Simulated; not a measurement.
# Ru2N3: structure types compared, part 3 of 4

Which of 2 starting structures gives the lowest energy for Ru2N3? Each is relaxed alike.

DFT PBE, scalar-relativistic, plane waves, PAW. The steps go on from the part before.

### 4 The relaxation (candidate A)

input.yaml

```yaml
crystal:
  lattice:
    - [3.2583531316, 0.0, 0.0]
    - [-1.6291765658, 2.8218165864, 0.0]
    - [0.0, 0.0, 5.324588841]
  atoms:
    - { symbol: Ru, position: [0.3333333333, 0.6666666667, 0.2440120444] }
    - { symbol: Ru, position: [0.6666666667, 0.3333333333, 0.7559879556] }
    - { symbol: "N", position: [0.0, 0.0, 0.0] }
    - { symbol: "N", position: [0.3333333333, 0.6666666667, 0.6288473221] }
    - { symbol: "N", position: [0.6666666667, 0.3333333333, 0.3711526779] }
basis:
  ecutwfc: 420
kpoints:
  mp_grid: { grid: [12, 12, 8] }
hamiltonian:
  xc: pbe
scf:
  occupations: { method: gaussian, width: 0.1 }
output:
  forces: true
  stress: true
  eigenvalues: true
relax:
  adjacent_minimum: "off"
  f_tol: 0.01
  max_steps: 80
  cell: { stress_tol: 0.05 }
```

Run with:

```sh
dft run input.yaml --threads 1 --pin off --max-ram 2560MiB --backend cpu --events-out ev --progress --plain --runs-dir out
```

Log:

```text
Warning: RAYON_NUM_THREADS=1 ignored (pool sized by the plan → 1); use --threads N
Engine: dft, x86_64-unknown-linux-gnu
Pseudopotentials: kind: paw
Pseudopotential: Ru, paw, valence charge 16, recommended cutoff 420 eV (normal), Ru.paw
Pseudopotential: N, paw, valence charge 5, recommended cutoff 420 eV (normal), N.paw
Functional definition: PBE
  parameter kappa = 0.804
  parameter beta = 0.06672455060314922
  exchange = pbe_x(kappa = kappa, mu = beta*pi^2/3)
  correlation = pbe_c(beta = beta)
Crystal: 5 atoms, lattice volume = 48.957 Å³
Basis set: ecut = 420 eV, 989 PW (Γ), exchange–correlation on 48×48×72 points (8 copies of the dense FFT grid, shifted against one another)
Bands: 29, of which v1, the nominal top of the filled ones, is band 24 counted from 1 (23 counted from 0)
Symmetry: 12 space group operations
Space group: P-3m1 (ITA 164), of the structure as read, at distance tolerance 3.7e-5 Å
k-points: 131 of 1152
Non-local potential: Ru, projectors of the file, l = 0: 3, l = 1: 2, l = 2: 2, l = 3: 1
Non-local potential: N, projectors of the file, l = 0: 2, l = 1: 2, l = 2: 1
PAW form: soft (Blöchl's): semilocal exchange-correlation on the pseudo side does not see the compensation charge
PAW one-centre angular grid: Ru, 590 points (default); XC on 64 Gauss nodes
PAW one-centre angular grid: N, 110 points (default); XC on 64 Gauss nodes
Initial density: superposition of atomic densities (neutral atoms: chi_scale 0, normalization atom), corrected by the library's trained network
Initial wavefunctions: pseudopotential atomic-orbital guess
Functional: x = pbe(κ = 0.804, μ = 0.2195149727645171), c = pbe(β = 0.06672455060314922)
SCF iter   1: F=—  HF=-12904.974172 eV  |F-HF|=—  |Δ(HF+E_count)|=         —  Δρ=1.86e-2  dr2=1.45e-1  ethr=1.77e-3  ⟨swp⟩=5.6  Hψ=14808  notcnv=0
preconditioner: auto → Kerker (q_TF=auto, 2.710 Å⁻¹)  [metal: Δε(μ)=0.004 eV  Ē_g=8.152 eV  σ=0.100 eV  W_gap=0.02  n_scr=22 (ndim 8)  ℏωp=29.5 eV  f_vac=0.007  D(μ)=5.60/eV (n_scr^D=84)]
SCF iter   2: F=—  HF=-12904.958274 eV  |F-HF|=—  |Δ(HF+E_count)|=   1.59e-2  Δρ=7.93e-3  dr2=2.71e-2  ethr=3.09e-4  ⟨swp⟩=1.0  Hψ=4847  notcnv=0
SCF iter   3: F=—  HF=-12904.955505 eV  |F-HF|=—  |Δ(HF+E_count)|=   2.77e-3  Δρ=1.28e-3  dr2=4.69e-4  ethr=5.77e-5  ⟨swp⟩=2.2  Hψ=5018  notcnv=0
SCF iter   4: F=—  HF=-12904.955581 eV  |F-HF|=—  |Δ(HF+E_count)|=   7.57e-5  Δρ=2.32e-4  dr2=2.30e-5  ethr=9.98e-7  ⟨swp⟩=2.0  Hψ=6315  notcnv=0
SCF iter   5: F=—  HF=-12904.955533 eV  |F-HF|=—  |Δ(HF+E_count)|=   4.80e-5  Δρ=6.94e-5  dr2=1.96e-6  ethr=4.89e-8  ⟨swp⟩=2.1  Hψ=5563  notcnv=0  defer=31
SCF iter   6: F=—  HF=-12904.955533 eV  |F-HF|=—  |Δ(HF+E_count)|=   5.38e-7  Δρ=1.79e-5  dr2=1.04e-7  ethr=4.18e-9  ⟨swp⟩=2.2  Hψ=5644  notcnv=0  defer=32
SCF iter   7: F=-12904.955533 eV  HF=-12904.955533 eV  |F-HF|=2.00e-9  |Δ(HF+E_count)|=   5.28e-8  Δρ=5.50e-6  dr2=1.30e-8  ethr=2.13e-10  ⟨swp⟩=7.6  Hψ=13996  notcnv=0
SCF 1 converged in 7 iterations: F = -12904.955533 eV  dr2 = 1.30e-8
relax step   1: F+E_penalty+E_count = -12904.95553334 eV  Δ(F+E_penalty+E_count) = +0.000e0 eV  max|allowed force component| = 3.501e-2 eV/Å  Δτ_max = 0.0000 Å  P = -0.241 GPa  Ω = 48.957 Å³  (7 SCF iters, dr2 threshold 1.00e-7 eV, accepted)
Crystal: 5 atoms, lattice volume = 48.930 Å³
Initial density: handed on by an earlier stage of this run
Initial wavefunctions: those handed on with the density
iter 1 solved again at ethr=1.33e-7 eV; its pass at ethr=3.10e-3 eV (dr2=6.26e-5 eV) is discarded
SCF iter   1: F=—  HF=-12904.955761 eV  |F-HF|=—  |Δ(HF+E_count)|=         —  Δρ=4.20e-4  dr2=5.98e-5  ethr=1.33e-7  ⟨swp⟩=2.2  Hψ=18856  notcnv=0
preconditioner: auto → Kerker (q_TF=auto, 2.710 Å⁻¹)  [metal: Δε(μ)=0.002 eV  Ē_g=8.146 eV  σ=0.100 eV  W_gap=0.01  n_scr=22 (ndim 8)  ℏωp=29.6 eV  f_vac=0.005  D(μ)=5.52/eV (n_scr^D=72)]
SCF iter   2: F=—  HF=-12904.955704 eV  |F-HF|=—  |Δ(HF+E_count)|=   5.71e-5  Δρ=2.01e-4  dr2=1.34e-5  ethr=1.27e-7  ⟨swp⟩=1.0  Hψ=3799  notcnv=0
iter 3 did not close the SCF: its close was put off for the readings that it lacked (scf_convergence_deferred on its scf_iter line)
SCF iter   3: F=-12904.955702 eV  HF=-12904.955702 eV  |F-HF|=2.08e-7  |Δ(HF+E_count)|=   1.84e-6  Δρ=2.46e-5  dr2=3.31e-7  ethr=2.84e-8  ⟨swp⟩=1.0  Hψ=3803  notcnv=0
iter 4 did not close the SCF: its close was put off for the readings that it lacked (scf_convergence_deferred on its scf_iter line)
SCF iter   4: F=-12904.955702 eV  HF=-12904.955702 eV  |F-HF|=6.45e-9  |Δ(HF+E_count)|=   5.85e-8  Δρ=5.65e-6  dr2=1.50e-8  ethr=7.04e-10  ⟨swp⟩=1.1  Hψ=3829  notcnv=0
iter 5 did not close the SCF: its close was put off for the readings that it lacked (scf_convergence_deferred on its scf_iter line)
SCF iter   5: F=-12904.955702 eV  HF=-12904.955702 eV  |F-HF|=4.73e-10  |Δ(HF+E_count)|=  7.62e-10  Δρ=1.33e-6  dr2=1.19e-9  ethr=3.19e-11  ⟨swp⟩=2.4  Hψ=5784  notcnv=0
SCF iter   6: F=-12904.955702 eV  HF=-12904.955702 eV  |F-HF|=1.07e-10  |Δ(HF+E_count)|=  2.73e-11  Δρ=4.03e-7  dr2=1.65e-10  ethr=2.52e-12  ⟨swp⟩=1.6  Hψ=10241  notcnv=0
SCF 2 converged in 6 iterations: F = -12904.955702 eV  dr2 = 1.65e-10
relax step   2: F+E_penalty+E_count = -12904.95570235 eV  Δ(F+E_penalty+E_count) = -1.690e-4 eV  max|allowed force component| = 1.915e-2 eV/Å  Δτ_max = 0.0006 Å  P = -0.049 GPa  Ω = 48.930 Å³  energy of the carried Pulay correction = +9.946e-5 eV  (6 SCF iters, dr2 threshold 4.10e-7 eV, accepted)
Crystal: 5 atoms, lattice volume = 48.927 Å³
iter 1 solved again at ethr=1.19e-7 eV; its pass at ethr=3.10e-3 eV (dr2=5.60e-5 eV) is discarded
SCF iter   1: F=—  HF=-12904.955809 eV  |F-HF|=—  |Δ(HF+E_count)|=         —  Δρ=5.93e-4  dr2=5.50e-5  ethr=1.19e-7  ⟨swp⟩=2.6  Hψ=18121  notcnv=0
preconditioner: auto → Kerker (q_TF=auto, 2.710 Å⁻¹)  [metal: Δε(μ)=0.003 eV  Ē_g=8.149 eV  σ=0.100 eV  W_gap=0.02  n_scr=22 (ndim 8)  ℏωp=29.6 eV  f_vac=0.005  D(μ)=5.48/eV (n_scr^D=72)]
SCF iter   2: F=—  HF=-12904.955755 eV  |F-HF|=—  |Δ(HF+E_count)|=   5.42e-5  Δρ=3.02e-4  dr2=1.39e-5  ethr=1.17e-7  ⟨swp⟩=1.0  Hψ=3799  notcnv=0
SCF iter   3: F=—  HF=-12904.955754 eV  |F-HF|=—  |Δ(HF+E_count)|=   8.24e-7  Δρ=2.43e-5  dr2=3.43e-7  ethr=2.95e-8  ⟨swp⟩=1.0  Hψ=3802  notcnv=0
iter 4 did not close the SCF: its close was put off for the readings that it lacked (scf_convergence_deferred on its scf_iter line)
SCF iter   4: F=-12904.955754 eV  HF=-12904.955754 eV  |F-HF|=3.52e-8  |Δ(HF+E_count)|=   4.07e-8  Δρ=7.63e-6  dr2=5.55e-8  ethr=7.31e-10  ⟨swp⟩=1.4  Hψ=4356  notcnv=0
iter 5 did not close the SCF: its close was put off for the readings that it lacked (scf_convergence_deferred on its scf_iter line)
SCF iter   5: F=-12904.955754 eV  HF=-12904.955754 eV  |F-HF|=3.57e-9  |Δ(HF+E_count)|=   9.75e-9  Δρ=2.77e-6  dr2=5.83e-9  ethr=1.18e-10  ⟨swp⟩=2.0  Hψ=6119  notcnv=0
SCF iter   6: F=-12904.955754 eV  HF=-12904.955754 eV  |F-HF|=1.46e-11  |Δ(HF+E_count)|=  2.53e-10  Δρ=8.18e-7  dr2=4.64e-10  ethr=1.24e-11  ⟨swp⟩=1.8  Hψ=11180  notcnv=0
SCF 3 converged in 6 iterations: F = -12904.955754 eV  dr2 = 4.64e-10
relax step   3: F+E_penalty+E_count = -12904.95575409 eV  Δ(F+E_penalty+E_count) = -5.174e-5 eV  max|allowed force component| = 5.210e-3 eV/Å  Δτ_max = 0.0012 Å  P = +0.022 GPa  Ω = 48.927 Å³  energy of the carried Pulay correction = +1.094e-4 eV  (6 SCF iters, dr2 threshold 7.70e-8 eV, accepted)
Initial wavefunctions: pseudopotential atomic-orbital guess (no wavefunctions were taken with the density)
iter 1 solved again at ethr=9.62e-8 eV; its pass at ethr=3.10e-3 eV (dr2=4.52e-5 eV) is discarded
SCF iter   1: F=—  HF=-12904.955695 eV  |F-HF|=—  |Δ(HF+E_count)|=         —  Δρ=6.90e-6  dr2=6.86e-9  ethr=9.62e-8  ⟨swp⟩=3.0  Hψ=25155  notcnv=0
eigensolver tolerance schedule: the retry pair's looser diagonalisation over-reported the residual by 6589.14 of it (diagonalisation noise at 0.26 of the residual, at the tolerance the schedule requests for it); recorded, not acted on — ethr = c·dr2/N_el stays at c = 1.0e-1
SCF iter   2: F=—  HF=-12904.955644 eV  |F-HF|=—  |Δ(HF+E_count)|=   5.10e-5  Δρ=3.10e-6  dr2=8.87e-10  ethr=1.46e-11  ⟨swp⟩=3.0  Hψ=8846  notcnv=0
SCF iter   3: F=—  HF=-12904.955644 eV  |F-HF|=—  |Δ(HF+E_count)|=   1.26e-9  Δρ=1.52e-6  dr2=3.15e-10  ethr=1.89e-12  ⟨swp⟩=2.0  Hψ=6587  notcnv=0
SCF iter   4: F=—  HF=-12904.955644 eV  |F-HF|=—  |Δ(HF+E_count)|=  4.73e-10  Δρ=2.27e-7  dr2=5.52e-11  ethr=1.00e-12  ⟨swp⟩=2.7  Hψ=5849  notcnv=0
iter 5 did not close the SCF: its close was put off for the readings that it lacked (scf_convergence_deferred on its scf_iter line)
SCF iter   5: F=-12904.955644 eV  HF=-12904.955644 eV  |F-HF|=0.00e0  |Δ(HF+E_count)|=  7.28e-12  Δρ=8.21e-8  dr2=5.19e-12  ethr=1.00e-12  ⟨swp⟩=1.0  Hψ=3799  notcnv=0
iter 6 did not close the SCF: its close was put off for the readings that it lacked (scf_convergence_deferred on its scf_iter line)
SCF iter   6: F=-12904.955644 eV  HF=-12904.955644 eV  |F-HF|=7.28e-12  |Δ(HF+E_count)|=    0.00e0  Δρ=2.41e-8  dr2=9.61e-14  ethr=1.00e-12  ⟨swp⟩=1.0  Hψ=3799  notcnv=0
iter 7 did not close the SCF: its close was put off for the readings that it lacked (scf_convergence_deferred on its scf_iter line)
SCF iter   7: F=-12904.955644 eV  HF=-12904.955644 eV  |F-HF|=1.82e-12  |Δ(HF+E_count)|=  3.64e-12  Δρ=6.75e-9  dr2=8.25e-15  ethr=1.00e-12  ⟨swp⟩=1.0  Hψ=3799  notcnv=0
iter 8 did not close the SCF: its close was put off for the readings that it lacked (scf_convergence_deferred on its scf_iter line)
SCF iter   8: F=-12904.955644 eV  HF=-12904.955644 eV  |F-HF|=0.00e0  |Δ(HF+E_count)|=  1.82e-12  Δρ=1.88e-9  dr2=7.76e-16  ethr=1.00e-12  ⟨swp⟩=1.0  Hψ=3799  notcnv=0
SCF iter   9: F=-12904.955644 eV  HF=-12904.955644 eV  |F-HF|=0.00e0  |Δ(HF+E_count)|=  1.82e-12  Δρ=4.53e-10  dr2=1.07e-16  ethr=1.00e-12  ⟨swp⟩=1.1  Hψ=8134  notcnv=0
SCF 4 converged in 9 iterations: F = -12904.955644 eV  dr2 = 1.07e-16
relax step   4: F+E_penalty+E_count = -12904.95564373 eV  Δ(F+E_penalty+E_count) = +1.104e-4 eV  max|allowed force component| = 5.165e-3 eV/Å  Δτ_max = 0.0000 Å  P = +0.020 GPa  Ω = 48.927 Å³  stress off target by 4.79e-2 GPa  SCF on the basis re-selected at this cell (its energy is not comparable with the rows above)  (9 SCF iters)
basis re-selected at this cell: Δ(F+E_penalty+E_count) = +1.104e-4 eV, ΔP = -0.003 GPa vs the last step (what re-selecting the basis moved, of the pressure what is left beyond the Pulay correction that the steps carried, after the strain that the cell walked since its last selection, with what the two solves' SCF thresholds leave and, on support functions, any second-order correction that the steps lacked; it is no measure of the basis error at this ecutwfc). This SCF's stress stands 4.79e-2 GPa from its target on what of the cell is left free (relax.cell.stress_tol is 5.00e-2 GPa) and its largest allowed force component is 5.16e-3 eV/Å (relax.f_tol is 1.00e-2 eV/Å): within both
SCF converged after 9 iterations
Free energy (F): -12904.955644 eV
Harris-Foulkes:  -12904.955644 eV  (|F-HF|=0.00e0)
Internal energy: -12904.928255 eV  (E = F + TS)
E sigma→0 (E₀):  -12904.941949 eV
Entropy (-TS):   -0.027389 eV (-5.478 meV/atom)
Fermi energy:    17.245769 eV
--- Per-component energies (eV) ---
  E_band       = -193.139893
  E_kinetic    = 1410.883946
  E_local      = -3439.493932  (includes V_loc(G=0)·N_el)
  E_nonlocal   = 825.884052
  E_hartree    = 1105.094819
  E_xc         = -557.259299
  E_vxc        = -702.293389  (∫ρ·V_xc dr)
  E_paw        = -7301.654176  (= ΣΔE_a)
  E_vpaw       = -498.310200  (= ΣTr[D̂ρ^β])
  E_aug_tail   = -0.000008  (compensation charges beyond the density's cutoff)
  E_ewald      = -4948.383656
  E_smearing   = -0.027389  (= −TS)
  E_closure    = -0.000000  (closes the sum)
  Σ components = -12904.955644   (vs F -12904.955644, Δ=0.00e0)
--- Forces (eV/Å), atoms counted from 1 ---
  atom   1  Ru    -0.00000000     0.00000000    -0.00174680
  atom   2  Ru     0.00000000    -0.00000000     0.00174680
  atom   3  N     -0.00000000     0.00000000     0.00000000
  atom   4  N      0.00000000    -0.00000000    -0.00516487
  atom   5  N     -0.00000000     0.00000000     0.00516487
  max |Σ_I F_I| component: 9.25e-18 eV/Å
--- Stress (GPa, compression-positive) ---
        0.047855       0.000000       0.000000
        0.000000       0.047855       0.000000
        0.000000       0.000000      -0.036866
  P = ⅓ Tr σ = 0.0196 GPa (0.196 kbar)
--- Band table (eV; the first three rows and the last of 131) ---
  k-point 0: bands = ["-56.2792", "-56.2636", "-26.4560", "-26.2735", "-26.1994", "-26.1994", "-26.1740", "-26.1740", "-0.2230", "2.6004", "3.2713", "10.3572", "10.4139", "10.4139", "10.8157", "10.8157", "12.9308", "14.8238", "14.8238", "14.9196", "14.9196", "15.9621", "17.3803", "17.3803", "17.8536", "18.2970", "20.4749", "20.4749", "22.0028"]
  k-point 1: bands = ["-56.2786", "-56.2642", "-26.4492", "-26.2805", "-26.1985", "-26.1985", "-26.1749", "-26.1749", "-0.1717", "2.3735", "3.4714", "10.1325", "10.2656", "10.2656", "10.9889", "10.9889", "13.2238", "14.6919", "14.6919", "15.1491", "15.1491", "15.7541", "17.1486", "17.1486", "17.8126", "18.5851", "20.5940", "20.5940", "22.0238"]
  k-point 2: bands = ["-56.2770", "-56.2659", "-26.4298", "-26.3004", "-26.1957", "-26.1957", "-26.1777", "-26.1777", "-0.0306", "1.9845", "3.7818", "9.6955", "10.0647", "10.0647", "11.2456", "11.2456", "13.8449", "14.6889", "14.6889", "15.4046", "15.4368", "15.4368", "16.6009", "16.6009", "17.5463", "19.3174", "20.7854", "20.7854", "22.1148"]
  k-point 130: bands = ["-56.2596", "-56.2596", "-26.3781", "-26.3781", "-26.2791", "-26.2739", "-26.2619", "-26.2619", "1.9872", "1.9872", "3.2012", "9.7482", "9.9790", "9.9790", "12.2410", "13.0751", "13.0751", "13.7187", "13.7187", "13.7454", "15.4434", "16.7173", "17.0772", "17.0772", "18.9084", "18.9441", "18.9441", "19.9295", "19.9295"]
--- Relaxed structure (3 steps of the walk, 3 accepted, 1 SCFs on fresh bases) ---
  F+E_penalty+E_count = -12904.95564373 eV   max|allowed force component| = 5.165e-3 eV/Å   (the final SCF, on the basis selected at the relaxed cell)
  cell:  # Å, volume = 48.9273 Å³
    - [3.2583186702038214, -1.3723270365729265e-33, -2.472340306856842e-19]
    - [-1.6291593351019107, 2.8217867420216396, 1.2361701534284176e-19]
    - [-4.040137786641518e-19, -6.307221429327496e-34, 5.321493660828565]
  atoms:
    - { symbol: Ru, position: [0.3333333333333333, 0.6666666666666666, 0.2443355890303792] }
    - { symbol: Ru, position: [0.6666666666666665, 0.3333333333333333, 0.7556644109696208] }
    - { symbol: N, position: [-3.55787785981209e-35, -1.7062855481525676e-36, -5.090544100499424e-22] }
    - { symbol: N, position: [0.3333333333333333, 0.6666666666666666, 0.628696449815153] }
    - { symbol: N, position: [0.6666666666666665, 0.3333333333333333, 0.371303550184847] }
```

Wall time 42 s (1 thread of Intel Xeon Platinum 8375C at 2.90GHz (Ice Lake), shared host); peak memory 0.48 GiB.

Step by step:

| step | energy from step 1 (eV/cell) | largest force component (eV/Å) | pressure (GPa) | volume (Å³) |
| --- | --- | --- | --- | --- |
| 1 | 0.0000 | 0.0350 | -0.24 | 48.96 |
| 2 | -0.0002 | 0.0192 | -0.05 | 48.93 |
| 3 | -0.0002 | 0.0052 | 0.02 | 48.93 |
| 4 | -0.0001 | 0.0052 | 0.02 | 48.93 |

Step 1 is the start. Step 4 repeats the geometry before it on a plane-wave basis chosen anew for that cell, so its energy need not be comparable with the rows above.

|  | before | after | change |
| --- | --- | --- | --- |
| a (Å) | 3.258 | 3.258 | 0.0 % |
| b (Å) | 3.258 | 3.258 | 0.0 % |
| c (Å) | 5.325 | 5.321 | -0.1 % |
| volume (Å³/atom) | 9.79 | 9.79 | -0.1 % |
| shortest distance (Å) | 1.999 | 1.999 | 0.0 % |
| space group (0.01 Å) | P-3m1 | P-3m1 | same |

The run keeps the 12 symmetry operations of the start, so it could not have lowered the symmetry.

### 5 Changing settings: occupations.width 0.05

input.yaml: that of step 4 with these lines changed.

```diff
@@ -18,7 +18,7 @@
 scf:
-  occupations: { method: gaussian, width: 0.1 }
+  occupations: { method: gaussian, width: 0.05 }
 output:
   forces: true
+  eigenvalues: true
   stress: true
-  eigenvalues: true
 relax:
```

Run with:

```sh
dft run input.yaml --threads 1 --pin off --max-ram 2560MiB --backend cpu --events-out ev --progress --plain --runs-dir out
```

Log, shortened:

```text
Warning: RAYON_NUM_THREADS=1 ignored (pool sized by the plan → 1); use --threads N
[...]
Pseudopotentials: kind: paw
Pseudopotential: Ru, paw, valence charge 16, recommended cutoff 420 eV (normal), Ru.paw
Pseudopotential: N, paw, valence charge 5, recommended cutoff 420 eV (normal), N.paw
Functional definition: PBE
[...]
Crystal: 5 atoms, lattice volume = 48.957 Å³
[...]
    - [-8.565297570908731e-19, -1.3081644446012583e-33, 5.31504449763354]
  atoms:
    - { symbol: Ru, position: [0.33333333333333337, 0.6666666666666667, 0.24449174644762856] }
    - { symbol: Ru, position: [0.6666666666666666, 0.33333333333333337, 0.7555082535523715] }
    - { symbol: N, position: [2.4810675086509524e-36, 3.014437801736263e-35, 0.0] }
    - { symbol: N, position: [0.33333333333333337, 0.6666666666666667, 0.6285586202015889] }
    - { symbol: N, position: [0.6666666666666666, 0.33333333333333337, 0.3714413797984112] }
```

It took 59 s on 1 thread of Intel Xeon Platinum 8375C at 2.90GHz (Ice Lake), shared host; peak memory 0.49 GiB.

```tsv
run	ending	energy change	pressure (GPa)	gap (eV)	force (eV/Å)	cycles	time
step 4	converged	0	0.0	0.00	0.01	-	42 s
variant	converged	0.0 meV/atom (σ→0)	0.0	0.00	0.00	-	59 s
```

Changing the smearing hardly moves the energy: 0.0 meV/atom. Cost: 59 s against 42 s.

### 6 Candidate B: Mg3P2 type (Pn-3m, No. 224)

Symmetry: Pn-3m, No. 224, cubic system. The conventional cell has a = 4.763 Å, b = 4.763 Å, c = 4.763 Å, α = 90.00°, β = 90.00°, γ = 90.00°. Around Ru (site symmetry -3m) lie 6 N at 2.06 Å. N (site symmetry -42m) has 4 Ru at 2.06 Å as nearest neighbours.

```xyz
10
Lattice="4.7629 0.0000 0.0000 0.0000 4.7629 0.0000 0.0000 0.0000 4.7629" Properties=species:S:1:pos:R:3 pbc="T T T"
Ru    1.1907    1.1907    1.1907
Ru    1.1907    3.5722    3.5722
Ru    3.5722    3.5722    1.1907
Ru    3.5722    1.1907    3.5722
N     0.0000    2.3814    2.3814
N     0.0000    2.3814    0.0000
N     2.3814    0.0000    2.3814
N     0.0000    0.0000    2.3814
N     2.3814    0.0000    0.0000
N     2.3814    2.3814    0.0000
```

### 7 Probe: one point at the start (candidate B)

input.yaml

```yaml
crystal:
  lattice:
    - [4.7628937909, 0.0, 0.0]
    - [0.0, 4.7628937909, 0.0]
    - [0.0, 0.0, 4.7628937909]
  atoms:
    - { symbol: Ru, position: [0.25, 0.25, 0.25], spin: 1.0 }
    - { symbol: Ru, position: [0.25, 0.75, 0.75], spin: 1.0 }
    - { symbol: Ru, position: [0.75, 0.75, 0.25], spin: 1.0 }
    - { symbol: Ru, position: [0.75, 0.25, 0.75], spin: 1.0 }
    - { symbol: "N", position: [0.0, 0.5, 0.5] }
    - { symbol: "N", position: [0.0, 0.5, 0.0] }
    - { symbol: "N", position: [0.5, 0.0, 0.5] }
    - { symbol: "N", position: [0.0, 0.0, 0.5] }
    - { symbol: "N", position: [0.5, 0.0, 0.0] }
    - { symbol: "N", position: [0.5, 0.5, 0.0] }
basis:
  ecutwfc: 420
kpoints:
  mp_grid: { grid: [4, 4, 4] }
hamiltonian:
  xc: pbe
scf:
  occupations: { method: gaussian, width: 0.1 }
  lower_state_search: "off"
output:
  forces: true
  stress: true
  eigenvalues: true
  populations: true
magnetization:
  spin_polarized: true
```

Run with:

```sh
dft run input.yaml --threads 1 --pin off --max-ram 2560MiB --backend cpu --events-out ev --progress --plain --runs-dir out
```

Log, shortened:

```text
[...]
SCF converged after 19 iterations
Magnetization: -0.0001 μB (47.0000 up, 47.0000 down)
Absolute magnetization: 0.0001 μB (∫|ρ↑−ρ↓|, with the PAW one-centre terms)
Spin contamination: 0.0000 ħ² per cell (⟨S²⟩ above its minimum at these occupations)
[...]
Free energy (F): -25808.770780 eV
[...]
E sigma→0 (E₀):  -25808.743467 eV
Entropy (-TS):   -0.054626 eV (-5.463 meV/atom)
Fermi energy:    14.899672 eV
[...]
--- Löwdin populations: 10 sites ---
  site symbol       q [e]    m [muB]
     0     Ru     15.1276    -0.0000
     1     Ru     15.1276    -0.0000
     2     Ru     15.1276    -0.0000
     3     Ru     15.1276    -0.0000
     4      N      5.5343    -0.0000
     5      N      5.5343    -0.0000
     6      N      5.5343    -0.0000
     7      N      5.5343    -0.0000
     8      N      5.5343    -0.0000
     9      N      5.5343    -0.0000
  spilling = 0.003018 (of n_electrons = 94.000000)
```

It took 13 s on 1 thread of Intel Xeon Platinum 8375C at 2.90GHz (Ice Lake), shared host; peak memory 0.48 GiB.

By site:

```tsv
atom	Löwdin electrons
Ru1	15.13
Ru2	15.13
Ru3	15.13
Ru4	15.13
N5	5.53
N6	5.53
N7	5.53
N8	5.53
N9	5.53
N10	5.53
```

The Löwdin counts miss 0.28 of the 94 electrons, which the atomic orbitals do not span, so they are no charges.

Read-out: pressure -2.4 GPa, largest force 0.00 eV/Å, gap on this mesh none (metal). The gap decides the next run's mesh: 8×8×8 points.

[end of part 3 of 4]
